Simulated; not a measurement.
# Nb2C: one candidate of a structure search

Aim: relax a trial structure of Nb2C and see where it ends.

Computed with an electronic-structure code (DFT PBE, scalar-relativistic, plane waves, PAW, unless a step's input says otherwise).

## (1) The starting structure

The structure is tetragonal, space group P4_2/mmc (No. 131). The conventional cell has a = 3.941 Å, b = 3.941 Å, c = 6.036 Å, α = 90.00°, β = 90.00°, γ = 90.00°. Nb (site symmetry m2m) is surrounded by 2 C at 1.82 Å and 2 Nb at 1.90 to 2.04 Å. C (site symmetry -4m2) has 4 Nb at 1.82 Å as nearest neighbours.

Structure file:

```
Nb C
1.0
     3.94131    0.00000    0.00000
     0.00000    3.94131    0.00000
     0.00000    0.00000    6.03584
Nb C
4 2
Cartesian
  0.9506 1.9707 0.0000
  2.9907 1.9707 0.0000
  1.9707 0.9506 3.0179
  1.9707 2.9907 3.0179
  1.9707 1.9707 1.5090
  1.9707 1.9707 4.5269
```

A structure generator made this guess: random cell by space group and Wyckoff sites (P4_2/mmc, No. 131). Lengths come from tabulated atomic sizes and are only a guess.

## (2) The guess as it stands, on a coarse mesh

The input, input.yaml:

```yaml
crystal:
  lattice:
    - [3.9413087, 0.0, 0.0]
    - [0.0, 3.9413087, 0.0]
    - [0.0, 0.0, 6.03584202]
  atoms:
    - { symbol: Nb, position: [0.24118908, 0.5, 0.0] }
    - { symbol: Nb, position: [0.75881092, 0.5, 0.0] }
    - { symbol: Nb, position: [0.5, 0.24118908, 0.5] }
    - { symbol: Nb, position: [0.5, 0.75881092, 0.5] }
    - { symbol: C, position: [0.5, 0.5, 0.25] }
    - { symbol: C, position: [0.5, 0.5, 0.75] }
basis:
  ecutwfc: 420
kpoints:
  mp_grid: { grid: [4, 4, 4] }
hamiltonian:
  xc: pbe
scf:
  occupations: { method: gaussian, width: 0.1 }
  lower_state_search: "off"
output:
  forces: true
  stress: true
  eigenvalues: true
```

Run with:

```sh
> dft run input.yaml --threads 1 --pin off --max-ram 2560MiB --backend cpu --events-out ev --progress --plain --runs-dir out
```

Standard output, cut to the lines that bear on the results:

```text
Warning: RAYON_NUM_THREADS=1 ignored (pool sized by the plan → 1); use --threads N
[...]
Pseudopotentials: kind: paw
Pseudopotential: Nb, paw, valence charge 13, recommended cutoff 420 eV (normal), Nb.paw
Pseudopotential: C, paw, valence charge 4, recommended cutoff 420 eV (normal), C.paw
Functional definition: PBE
[...]
Crystal: 6 atoms, lattice volume = 93.760 Å³
Basis set: ecut = 420 eV, 1821 PW (Γ), exchange–correlation on 54×54×90 points (8 copies of the dense FFT grid, shifted against one another)
Bands: 36, of which v1, the nominal top of the filled ones, is band 30 counted from 1 (29 counted from 0)
Symmetry: 16 space group operations
Space group: P42/mmc (ITA 131), of the structure as read, at distance tolerance 4.5e-5 Å
k-points: 18 of 64
[...]
SCF iter   1: F=—  HF=-18683.628871 eV  |F-HF|=—  |Δ(HF+E_count)|=         —  Δρ=2.84e-2  dr2=6.96e-1  ethr=1.77e-3  ⟨swp⟩=5.9  Hψ=2742  notcnv=0
[...]
SCF iter   8: F=-18683.447800 eV  HF=-18683.447800 eV  |F-HF|=4.46e-9  |Δ(HF+E_count)|=   9.02e-8  Δρ=3.31e-6  dr2=1.25e-8  ethr=1.67e-10  ⟨swp⟩=9.7  Hψ=2553  notcnv=0
[...]
SCF converged after 8 iterations
Free energy (F): -18683.447800 eV
[...]
E sigma→0 (E₀):  -18683.434749 eV
Entropy (-TS):   -0.026101 eV (-4.350 meV/atom)
Fermi energy:    14.709560 eV
[...]
--- Forces (eV/Å), atoms counted from 1 ---
  atom   1  Nb    -1.63282932     0.00000000     0.00000000
  atom   2  Nb     1.63282932     0.00000000     0.00000000
  atom   3  Nb     0.00000000    -1.63282932     0.00000000
  atom   4  Nb     0.00000000     1.63282932     0.00000000
  atom   5  C      0.00000000     0.00000000     0.00000000
  atom   6  C      0.00000000     0.00000000     0.00000000
[...]
--- Stress (GPa, compression-positive) ---
      136.459572       0.000000       0.000000
        0.000000     136.459572       0.000000
        0.000000       0.000000     112.070962
  P = ⅓ Tr σ = 128.3300 GPa (1283.300 kbar)
--- Band table (eV; the first three rows and the last of 18) ---
[...]
```

It took 3.7 s on 1 thread of Arm Neoverse V2, shared host; peak memory 0.34 GiB.

From the probe: pressure 128.3 GPa, largest force 1.63 eV/Å, gap on this mesh none (metal). A guess like this is first relaxed loosely on the coarse mesh.

## (3) A loose first relaxation

input.yaml: that of step 2 with these lines changed.

```diff
@@ -25 +25,6 @@
   eigenvalues: true
+relax:
+  adjacent_minimum: "off"
+  f_tol: 0.04
+  max_steps: 70
+  cell: { stress_tol: 0.4 }
```

Run with:

```sh
> dft run input.yaml --threads 1 --pin off --max-ram 2560MiB --backend cpu --events-out ev --progress --plain --runs-dir out
```

Standard output:

```text
Warning: RAYON_NUM_THREADS=1 ignored (pool sized by the plan → 1); use --threads N
Engine: dft, aarch64-unknown-linux-gnu
Pseudopotentials: kind: paw
Pseudopotential: Nb, paw, valence charge 13, recommended cutoff 420 eV (normal), Nb.paw
Pseudopotential: C, paw, valence charge 4, recommended cutoff 420 eV (normal), C.paw
Functional definition: PBE
  parameter kappa = 0.804
  parameter beta = 0.06672455060314922
  exchange = pbe_x(kappa = kappa, mu = beta*pi^2/3)
  correlation = pbe_c(beta = beta)
Crystal: 6 atoms, lattice volume = 93.760 Å³
Basis set: ecut = 420 eV, 1821 PW (Γ), exchange–correlation on 54×54×90 points (8 copies of the dense FFT grid, shifted against one another)
Bands: 36, of which v1, the nominal top of the filled ones, is band 30 counted from 1 (29 counted from 0)
Symmetry: 16 space group operations
Space group: P42/mmc (ITA 131), of the structure as read, at distance tolerance 4.5e-5 Å
k-points: 18 of 64
Non-local potential: Nb, projectors of the file, l = 0: 3, l = 1: 2, l = 2: 2, l = 3: 1
Non-local potential: C, projectors of the file, l = 0: 2, l = 1: 2, l = 2: 1
PAW form: soft (Blöchl's): semilocal exchange-correlation on the pseudo side does not see the compensation charge
PAW one-centre angular grid: Nb, 590 points (default); XC on 64 Gauss nodes
PAW one-centre angular grid: C, 110 points (default); XC on 64 Gauss nodes
Initial density: superposition of atomic densities (neutral atoms: chi_scale 0, normalization atom), corrected by the library's trained network
Initial wavefunctions: pseudopotential atomic-orbital guess
Functional: x = pbe(κ = 0.804, μ = 0.2195149727645171), c = pbe(β = 0.06672455060314922)
SCF iter   1: F=—  HF=-18683.628871 eV  |F-HF|=—  |Δ(HF+E_count)|=         —  Δρ=2.84e-2  dr2=6.96e-1  ethr=1.77e-3  ⟨swp⟩=5.9  Hψ=2742  notcnv=0
preconditioner: auto → Kerker (q_TF=auto, 2.533 Å⁻¹)  [metal: Δε(μ)=0.068 eV  Ē_g=6.361 eV  σ=0.100 eV  W_gap=0.36  n_scr=28 (ndim 8)  ℏωp=20.3 eV  f_vac=0.000  D(μ)=4.92/eV (n_scr^D=44)]
SCF iter   2: F=—  HF=-18683.503642 eV  |F-HF|=—  |Δ(HF+E_count)|=   1.25e-1  Δρ=1.62e-2  dr2=2.50e-1  ethr=1.16e-3  ⟨swp⟩=2.0  Hψ=870  notcnv=0  defer=23
SCF iter   3: F=—  HF=-18683.447584 eV  |F-HF|=—  |Δ(HF+E_count)|=   5.61e-2  Δρ=2.44e-3  dr2=6.02e-3  ethr=4.17e-4  ⟨swp⟩=2.2  Hψ=1107  notcnv=0  defer=23
SCF iter   4: F=—  HF=-18683.447806 eV  |F-HF|=—  |Δ(HF+E_count)|=   2.22e-4  Δρ=7.38e-4  dr2=7.64e-4  ethr=1.00e-5  ⟨swp⟩=2.5  Hψ=1034  notcnv=0  defer=23
SCF iter   5: F=—  HF=-18683.447867 eV  |F-HF|=—  |Δ(HF+E_count)|=   6.15e-5  Δρ=1.97e-4  dr2=3.47e-5  ethr=1.27e-6  ⟨swp⟩=2.6  Hψ=1011  notcnv=0  defer=23
SCF iter   6: F=—  HF=-18683.447799 eV  |F-HF|=—  |Δ(HF+E_count)|=   6.86e-5  Δρ=5.03e-5  dr2=2.57e-6  ethr=5.78e-8  ⟨swp⟩=2.0  Hψ=847  notcnv=0  defer=23
SCF iter   7: F=—  HF=-18683.447800 eV  |F-HF|=—  |Δ(HF+E_count)|=   1.35e-6  Δρ=1.35e-5  dr2=1.86e-7  ethr=4.29e-9  ⟨swp⟩=2.1  Hψ=850  notcnv=0  defer=23
SCF iter   8: F=-18683.447800 eV  HF=-18683.447800 eV  |F-HF|=4.44e-9  |Δ(HF+E_count)|=   9.02e-8  Δρ=3.31e-6  dr2=1.25e-8  ethr=1.67e-10  ⟨swp⟩=9.7  Hψ=2553  notcnv=0
SCF 1 converged in 8 iterations: F = -18683.447800 eV  dr2 = 1.25e-8
relax step   1: F+E_penalty+E_count = -18683.44779997 eV  Δ(F+E_penalty+E_count) = +0.000e0 eV  max|allowed force component| = 1.633e0 eV/Å  Δτ_max = 0.0000 Å  P = +128.330 GPa  Ω = 93.760 Å³  (8 SCF iters, dr2 threshold 1.00e-7 eV, accepted)
Crystal: 6 atoms, lattice volume = 106.402 Å³
Basis set: ecut = 420 eV, 2069 PW (Γ), exchange–correlation on 54×54×90 points (8 copies of the dense FFT grid, shifted against one another)
Initial density: handed on by an earlier stage of this run
Initial wavefunctions: those handed on with the density
iter 1 solved again at ethr=1.93e-3 eV; its pass at ethr=3.10e-3 eV (dr2=1.16e0 eV) is discarded
SCF iter   1: F=—  HF=-18691.732813 eV  |F-HF|=—  |Δ(HF+E_count)|=         —  Δρ=2.54e-2  dr2=1.20e0  ethr=1.93e-3  ⟨swp⟩=1.0  Hψ=3078  notcnv=0
preconditioner: auto → Kerker (q_TF=auto, 2.480 Å⁻¹)  [metal: Δε(μ)=0.044 eV  Ē_g=5.629 eV  σ=0.100 eV  W_gap=0.24  n_scr=28 (ndim 8)  ℏωp=19.0 eV  f_vac=0.000  D(μ)=5.57/eV (n_scr^D=50)]
SCF iter   2: F=—  HF=-18691.525717 eV  |F-HF|=—  |Δ(HF+E_count)|=   2.07e-1  Δρ=1.18e-2  dr2=3.29e-1  ethr=1.93e-3  ⟨swp⟩=2.0  Hψ=783  notcnv=0
SCF iter   3: F=—  HF=-18691.428356 eV  |F-HF|=—  |Δ(HF+E_count)|=   9.74e-2  Δρ=3.05e-3  dr2=2.57e-2  ethr=5.49e-4  ⟨swp⟩=2.0  Hψ=982  notcnv=0  defer=8
SCF iter   4: F=—  HF=-18691.422711 eV  |F-HF|=—  |Δ(HF+E_count)|=   5.65e-3  Δρ=1.11e-3  dr2=1.97e-3  ethr=4.29e-5  ⟨swp⟩=2.1  Hψ=953  notcnv=0  defer=9
SCF iter   5: F=—  HF=-18691.422662 eV  |F-HF|=—  |Δ(HF+E_count)|=   4.89e-5  Δρ=4.11e-4  dr2=2.34e-4  ethr=3.28e-6  ⟨swp⟩=2.1  Hψ=784  notcnv=0  defer=9
SCF iter   6: F=—  HF=-18691.422522 eV  |F-HF|=—  |Δ(HF+E_count)|=   1.40e-4  Δρ=7.82e-5  dr2=7.81e-6  ethr=3.90e-7  ⟨swp⟩=2.0  Hψ=844  notcnv=0  defer=9
SCF iter   7: F=-18691.422526 eV  HF=-18691.422526 eV  |F-HF|=2.43e-7  |Δ(HF+E_count)|=   4.26e-6  Δρ=1.70e-5  dr2=4.05e-7  ethr=1.00e-9  ⟨swp⟩=7.9  Hψ=2935  notcnv=0
SCF 2 converged in 7 iterations: F = -18691.422526 eV  dr2 = 4.05e-7
relax step   2: F+E_penalty+E_count = -18691.42252647 eV  Δ(F+E_penalty+E_count) = -7.975e0 eV  max|allowed force component| = 1.984e0 eV/Å  Δτ_max = 0.0027 Å  P = +75.237 GPa  Ω = 106.402 Å³  energy of the carried Pulay correction = -1.106e-2 eV  (7 SCF iters, dr2 threshold 6.00e-7 eV, accepted)
Crystal: 6 atoms, lattice volume = 120.549 Å³
Basis set: ecut = 420 eV, 2357 PW (Γ), exchange–correlation on 54×54×90 points (8 copies of the dense FFT grid, shifted against one another)
iter 1 solved again at ethr=2.32e-3 eV; its pass at ethr=3.10e-3 eV (dr2=1.39e0 eV) is discarded
SCF iter   1: F=—  HF=-18696.762182 eV  |F-HF|=—  |Δ(HF+E_count)|=         —  Δρ=2.59e-2  dr2=1.45e0  ethr=2.32e-3  ⟨swp⟩=1.0  Hψ=3046  notcnv=0
preconditioner: auto → Kerker (q_TF=auto, 2.429 Å⁻¹)  [metal: Δε(μ)=0.063 eV  Ē_g=5.114 eV  σ=0.100 eV  W_gap=0.34  n_scr=28 (ndim 8)  ℏωp=17.9 eV  f_vac=0.000  D(μ)=4.62/eV (n_scr^D=36)]
SCF iter   2: F=—  HF=-18696.519452 eV  |F-HF|=—  |Δ(HF+E_count)|=   2.43e-1  Δρ=1.14e-2  dr2=3.48e-1  ethr=2.32e-3  ⟨swp⟩=2.0  Hψ=877  notcnv=0
SCF iter   3: F=—  HF=-18696.426901 eV  |F-HF|=—  |Δ(HF+E_count)|=   9.26e-2  Δρ=2.62e-3  dr2=2.47e-2  ethr=5.80e-4  ⟨swp⟩=2.0  Hψ=1037  notcnv=0  defer=11
SCF iter   4: F=—  HF=-18696.421147 eV  |F-HF|=—  |Δ(HF+E_count)|=   5.75e-3  Δρ=9.85e-4  dr2=1.80e-3  ethr=4.12e-5  ⟨swp⟩=2.0  Hψ=914  notcnv=0  defer=11
SCF iter   5: F=—  HF=-18696.421128 eV  |F-HF|=—  |Δ(HF+E_count)|=   1.91e-5  Δρ=3.19e-4  dr2=1.77e-4  ethr=3.00e-6  ⟨swp⟩=2.0  Hψ=804  notcnv=0  defer=11
SCF iter   6: F=—  HF=-18696.421286 eV  |F-HF|=—  |Δ(HF+E_count)|=   1.58e-4  Δρ=6.84e-5  dr2=6.90e-6  ethr=2.94e-7  ⟨swp⟩=2.0  Hψ=831  notcnv=0  defer=11
SCF iter   7: F=-18696.421293 eV  HF=-18696.421292 eV  |F-HF|=4.16e-7  |Δ(HF+E_count)|=   6.72e-6  Δρ=1.78e-5  dr2=5.14e-7  ethr=1.00e-9  ⟨swp⟩=9.3  Hψ=2926  notcnv=0
SCF 3 converged in 7 iterations: F = -18696.421293 eV  dr2 = 5.14e-7
relax step   3: F+E_penalty+E_count = -18696.42129264 eV  Δ(F+E_penalty+E_count) = -4.999e0 eV  max|allowed force component| = 9.823e-1 eV/Å  Δτ_max = 0.0049 Å  P = +38.857 GPa  Ω = 120.549 Å³  energy of the carried Pulay correction = -2.190e-2 eV  (7 SCF iters, dr2 threshold 6.00e-7 eV, accepted)
[... from here on, the SCF cycles and remarks between the steps are left out ...]
relax step   4: F+E_penalty+E_count = -18698.92372774 eV  Δ(F+E_penalty+E_count) = -2.502e0 eV  max|allowed force component| = 3.906e-1 eV/Å  Δτ_max = 0.0061 Å  P = +17.123 GPa  Ω = 134.457 Å³  energy of the carried Pulay correction = -3.127e-2 eV  (7 SCF iters, dr2 threshold 6.00e-7 eV, accepted)
relax step   5: F+E_penalty+E_count = -18699.92770129 eV  Δ(F+E_penalty+E_count) = -1.004e0 eV  max|allowed force component| = 2.637e-1 eV/Å  Δτ_max = 0.0079 Å  P = +4.247 GPa  Ω = 146.942 Å³  energy of the carried Pulay correction = -3.879e-2 eV  (7 SCF iters, dr2 threshold 6.00e-7 eV, accepted)
relax step   6: F+E_penalty+E_count = -18700.28202035 eV  Δ(F+E_penalty+E_count) = -3.543e-1 eV  max|allowed force component| = 1.225e-1 eV/Å  Δτ_max = 0.0214 Å  P = -0.511 GPa  Ω = 152.195 Å³  energy of the carried Pulay correction = -4.174e-2 eV  (7 SCF iters, dr2 threshold 6.00e-7 eV, accepted)
relax step   7: F+E_penalty+E_count = -18700.28788624 eV  Δ(F+E_penalty+E_count) = -5.866e-3 eV  max|allowed force component| = 1.373e-1 eV/Å  Δτ_max = 0.0037 Å  P = -0.326 GPa  Ω = 151.787 Å³  energy of the carried Pulay correction = -4.151e-2 eV  (6 SCF iters, dr2 threshold 6.00e-7 eV, accepted)
relax step   8: F+E_penalty+E_count = -18700.29045647 eV  Δ(F+E_penalty+E_count) = -2.570e-3 eV  max|allowed force component| = 1.906e-2 eV/Å  Δτ_max = 0.0055 Å  P = +0.128 GPa  Ω = 150.987 Å³  energy of the carried Pulay correction = -4.107e-2 eV  (6 SCF iters, dr2 threshold 6.00e-7 eV, accepted)
relax step   9: F+E_penalty+E_count = -18700.83649376 eV  Δ(F+E_penalty+E_count) = -5.460e-1 eV  max|allowed force component| = 3.138e-2 eV/Å  Δτ_max = 0.0000 Å  P = +3.809 GPa  Ω = 150.987 Å³  stress off target by 5.12e0 GPa  SCF on the basis re-selected at this cell (its energy is not comparable with the rows above)  (7 SCF iters)
relax step  10: F+E_penalty+E_count = -18700.96678533 eV  Δ(F+E_penalty+E_count) = -1.303e-1 eV  max|allowed force component| = 1.065e-1 eV/Å  Δτ_max = 0.0026 Å  P = -0.976 GPa  Ω = 159.526 Å³  energy of the carried Pulay correction = -5.359e-3 eV  (7 SCF iters, dr2 threshold 6.00e-7 eV, accepted)
relax step  11: F+E_penalty+E_count = -18700.97948582 eV  Δ(F+E_penalty+E_count) = -1.270e-2 eV  max|allowed force component| = 7.138e-3 eV/Å  Δτ_max = 0.0086 Å  P = +0.038 GPa  Ω = 157.176 Å³  energy of the carried Pulay correction = -3.660e-3 eV  (6 SCF iters, dr2 threshold 6.00e-7 eV, accepted)
iter 1 solved again at ethr=9.00e-8 eV; its pass at ethr=3.10e-3 eV (dr2=5.40e-5 eV) is discarded
SCF iter   1: F=—  HF=-18700.984044 eV  |F-HF|=—  |Δ(HF+E_count)|=         —  Δρ=1.54e-4  dr2=6.04e-6  ethr=9.00e-8  ⟨swp⟩=4.1  Hψ=4420  notcnv=0
preconditioner: auto → LDOS  [metal: Δε(μ)=0.071 eV  Ē_g=4.396 eV  σ=0.100 eV  W_gap=0.35  n_scr=28 (ndim 8)  ℏωp=15.7 eV  f_vac=0.017  D(μ)=8.21/eV (n_scr^D=80)  β→1.0]
SCF iter   2: F=—  HF=-18700.984095 eV  |F-HF|=—  |Δ(HF+E_count)|=   5.17e-5  Δρ=3.08e-5  dr2=1.52e-6  ethr=1.01e-8  ⟨swp⟩=2.1  Hψ=932  notcnv=0
SCF iter   3: F=—  HF=-18700.984098 eV  |F-HF|=—  |Δ(HF+E_count)|=   2.14e-6  Δρ=6.61e-6  dr2=6.64e-8  ethr=2.54e-9  ⟨swp⟩=2.0  Hψ=877  notcnv=0
SCF iter   4: F=-18700.984098 eV  HF=-18700.984098 eV  |F-HF|=1.82e-10  |Δ(HF+E_count)|=   2.78e-8  Δρ=1.18e-6  dr2=1.81e-9  ethr=6.40e-12  ⟨swp⟩=4.2  Hψ=2784  notcnv=0
SCF 12 converged in 4 iterations: F = -18700.984098 eV  dr2 = 1.81e-9
relax step  12: F+E_penalty+E_count = -18700.98409755 eV  Δ(F+E_penalty+E_count) = -4.612e-3 eV  max|allowed force component| = 6.964e-3 eV/Å  Δτ_max = 0.0000 Å  P = +0.041 GPa  Ω = 157.176 Å³  stress off target by 1.63e-1 GPa  SCF on the basis re-selected at this cell (its energy is not comparable with the rows above)  (4 SCF iters)
basis re-selected at this cell: Δ(F+E_penalty+E_count) = -4.612e-3 eV, ΔP = +0.004 GPa vs the last step (what re-selecting the basis moved, of the pressure what is left beyond the Pulay correction that the steps carried, after the strain that the cell walked since its last selection, with what the two solves' SCF thresholds leave and, on support functions, any second-order correction that the steps lacked; it is no measure of the basis error at this ecutwfc). This SCF's stress stands 1.63e-1 GPa from its target on what of the cell is left free (relax.cell.stress_tol is 4.00e-1 GPa) and its largest allowed force component is 6.96e-3 eV/Å (relax.f_tol is 4.00e-2 eV/Å): within both
SCF converged after 4 iterations
Free energy (F): -18700.984098 eV
Harris-Foulkes:  -18700.984098 eV  (|F-HF|=1.82e-10)
Internal energy: -18700.943023 eV  (E = F + TS)
E sigma→0 (E₀):  -18700.963560 eV
Entropy (-TS):   -0.041075 eV (-6.846 meV/atom)
Fermi energy:    7.395505 eV
--- Per-component energies (eV) ---
  E_band       = -833.992713
  E_kinetic    = 1754.918813
  E_local      = -6254.832960  (includes V_loc(G=0)·N_el)
  E_nonlocal   = 543.975197
  E_hartree    = 2263.774910
  E_xc         = -790.105171
  E_vxc        = -959.913763  (∫ρ·V_xc dr)
  E_paw        = -12494.337799  (= ΣΔE_a)
  E_vpaw       = -445.689572  (= ΣTr[D̂ρ^β])
  E_aug_tail   = 0.000047  (compensation charges beyond the density's cutoff)
  E_ewald      = -3724.336060
  E_smearing   = -0.041075  (= −TS)
  E_closure    = 0.000000  (closes the sum)
  Σ components = -18700.984098   (vs F -18700.984098, Δ=0.00e0)
--- Forces (eV/Å), atoms counted from 1 ---
  atom   1  Nb    -0.00696443    -0.00000000     0.00000000
  atom   2  Nb     0.00696443     0.00000000     0.00000000
  atom   3  Nb     0.00000000    -0.00696443     0.00000000
  atom   4  Nb    -0.00000000     0.00696443     0.00000000
  atom   5  C      0.00000000     0.00000000     0.00000000
  atom   6  C      0.00000000     0.00000000    -0.00000000
  max |Σ_I F_I| component: 1.39e-17 eV/Å
--- Stress (GPa, compression-positive) ---
        0.143600       0.000000       0.000000
        0.000000       0.143600       0.000000
        0.000000       0.000000      -0.163036
  P = ⅓ Tr σ = 0.0414 GPa (0.414 kbar)
--- Band table (eV; the first three rows and the last of 18) ---
  k-point 0: bands = ["-47.7133", "-47.7009", "-47.1461", "-47.1461", "-25.1872", "-25.1344", "-23.9438", "-23.7622", "-23.7622", "-23.7542", "-23.3839", "-23.3839", "-23.3534", "-23.3256", "-22.1269", "-22.1269", "-2.9932", "-2.7297", "2.1875", "2.8074", "3.5375", "3.5375", "4.6416", "4.6416", "4.6975", "5.9142", "6.3507", "6.4951", "6.4951", "7.1111", "8.0553", "8.8808", "8.9523", "8.9523", "9.0677", "9.0677"]
  k-point 1: bands = ["-47.7115", "-47.7027", "-47.1461", "-47.1461", "-25.1804", "-25.1432", "-23.9151", "-23.7812", "-23.7641", "-23.7641", "-23.3817", "-23.3817", "-23.3493", "-23.3297", "-22.1269", "-22.1269", "-2.9474", "-2.7616", "2.2375", "2.6491", "3.6489", "3.6489", "4.3988", "4.3988", "4.8573", "6.1644", "6.2319", "6.6880", "6.7397", "6.7397", "8.2556", "8.4917", "8.4917", "9.5466", "9.6167", "9.6439"]
  k-point 2: bands = ["-47.7071", "-47.7071", "-47.1461", "-47.1461", "-25.1628", "-25.1628", "-23.8473", "-23.8473", "-23.7661", "-23.7661", "-23.3796", "-23.3796", "-23.3395", "-23.3395", "-22.1270", "-22.1270", "-2.8475", "-2.8475", "2.3957", "2.3957", "3.8964", "3.8964", "4.0456", "4.0456", "5.3599", "5.3599", "6.6765", "6.6765", "6.9755", "6.9755", "8.2616", "8.2616", "8.8119", "8.8119", "9.5460", "9.5460"]
  k-point 17: bands = ["-47.6348", "-47.6348", "-47.2265", "-47.2265", "-24.5691", "-24.5691", "-23.7380", "-23.7380", "-23.6951", "-23.6951", "-23.5156", "-23.5156", "-23.4082", "-23.4082", "-22.8708", "-22.8708", "-2.4657", "-2.4657", "3.5810", "3.5810", "4.1976", "4.1976", "4.2836", "4.2836", "6.1840", "6.1840", "6.3407", "6.3407", "7.3049", "7.3049", "7.6345", "7.6345", "8.3545", "8.3545", "8.6147", "8.6147"]
--- Relaxed structure (10 steps of the walk, 10 accepted, 2 SCFs on fresh bases) ---
  F+E_penalty+E_count = -18700.98409755 eV   max|allowed force component| = 6.964e-3 eV/Å   (the final SCF, on the basis selected at the relaxed cell)
  cell:  # Å, volume = 157.1758 Å³
    - [5.074281379074773, 2.5480690451249e-33, 0.0]
    - [2.5480690451249e-33, 5.074281379074773, 0.0]
    - [0.0, 0.0, 6.104309590931693]
  atoms:
    - { symbol: Nb, position: [0.22647904089974039, 0.49999999999999994, 2.858444995959153e-35] }
    - { symbol: Nb, position: [0.7735209591002596, 0.49999999999999994, 2.858444995959153e-35] }
    - { symbol: Nb, position: [0.49999999999999994, 0.22647904089974039, 0.49999999999999994] }
    - { symbol: Nb, position: [0.49999999999999994, 0.7735209591002596, 0.49999999999999994] }
    - { symbol: C, position: [0.49999999999999994, 0.49999999999999994, 0.24999999999999997] }
    - { symbol: C, position: [0.49999999999999994, 0.49999999999999994, 0.75] }
```

It took 53 s on 1 thread of Arm Neoverse V2, shared host; peak memory 0.41 GiB.

Relaxation path:

| step | energy from step 1 (eV/cell) | largest force component (eV/Å) | pressure (GPa) | volume (Å³) |
| --- | --- | --- | --- | --- |
| 1 | 0.0000 | 1.6328 | 128.33 | 93.76 |
| 2 | -7.9747 | 1.9839 | 75.24 | 106.40 |
| 3 | -12.9735 | 0.9823 | 38.86 | 120.55 |
| 4 | -15.4759 | 0.3906 | 17.12 | 134.46 |
| 5 | -16.4799 | 0.2637 | 4.25 | 146.94 |
| 6 | -16.8342 | 0.1225 | -0.51 | 152.20 |
| 7 | -16.8401 | 0.1373 | -0.33 | 151.79 |
| 8 | -16.8427 | 0.0191 | 0.13 | 150.99 |
| 9 | -17.3887 | 0.0314 | 3.81 | 150.99 |
| 10 | -17.5190 | 0.1065 | -0.98 | 159.53 |
| 11 | -17.5317 | 0.0071 | 0.04 | 157.18 |
| 12 | -17.5363 | 0.0070 | 0.04 | 157.18 |

Step 1 is the start. Steps 9, 12 each repeat the geometry before them on a plane-wave basis chosen anew, so the energy can jump there without any move.

|  | before | after | change |
| --- | --- | --- | --- |
| a (Å) | 3.941 | 5.074 | +28.7 % |
| b (Å) | 3.941 | 5.074 | +28.7 % |
| c (Å) | 6.036 | 6.104 | +1.1 % |
| volume (Å³/atom) | 15.63 | 26.20 | +67.6 % |
| shortest distance (Å) | 1.821 | 2.063 | +13.3 % |
| space group (0.01 Å) | P4_2/mmc | P4_2/mmc | same |

The run keeps the 16 symmetry operations of the start, so it could not have lowered the symmetry.

(Continued in part 2 of 2.)
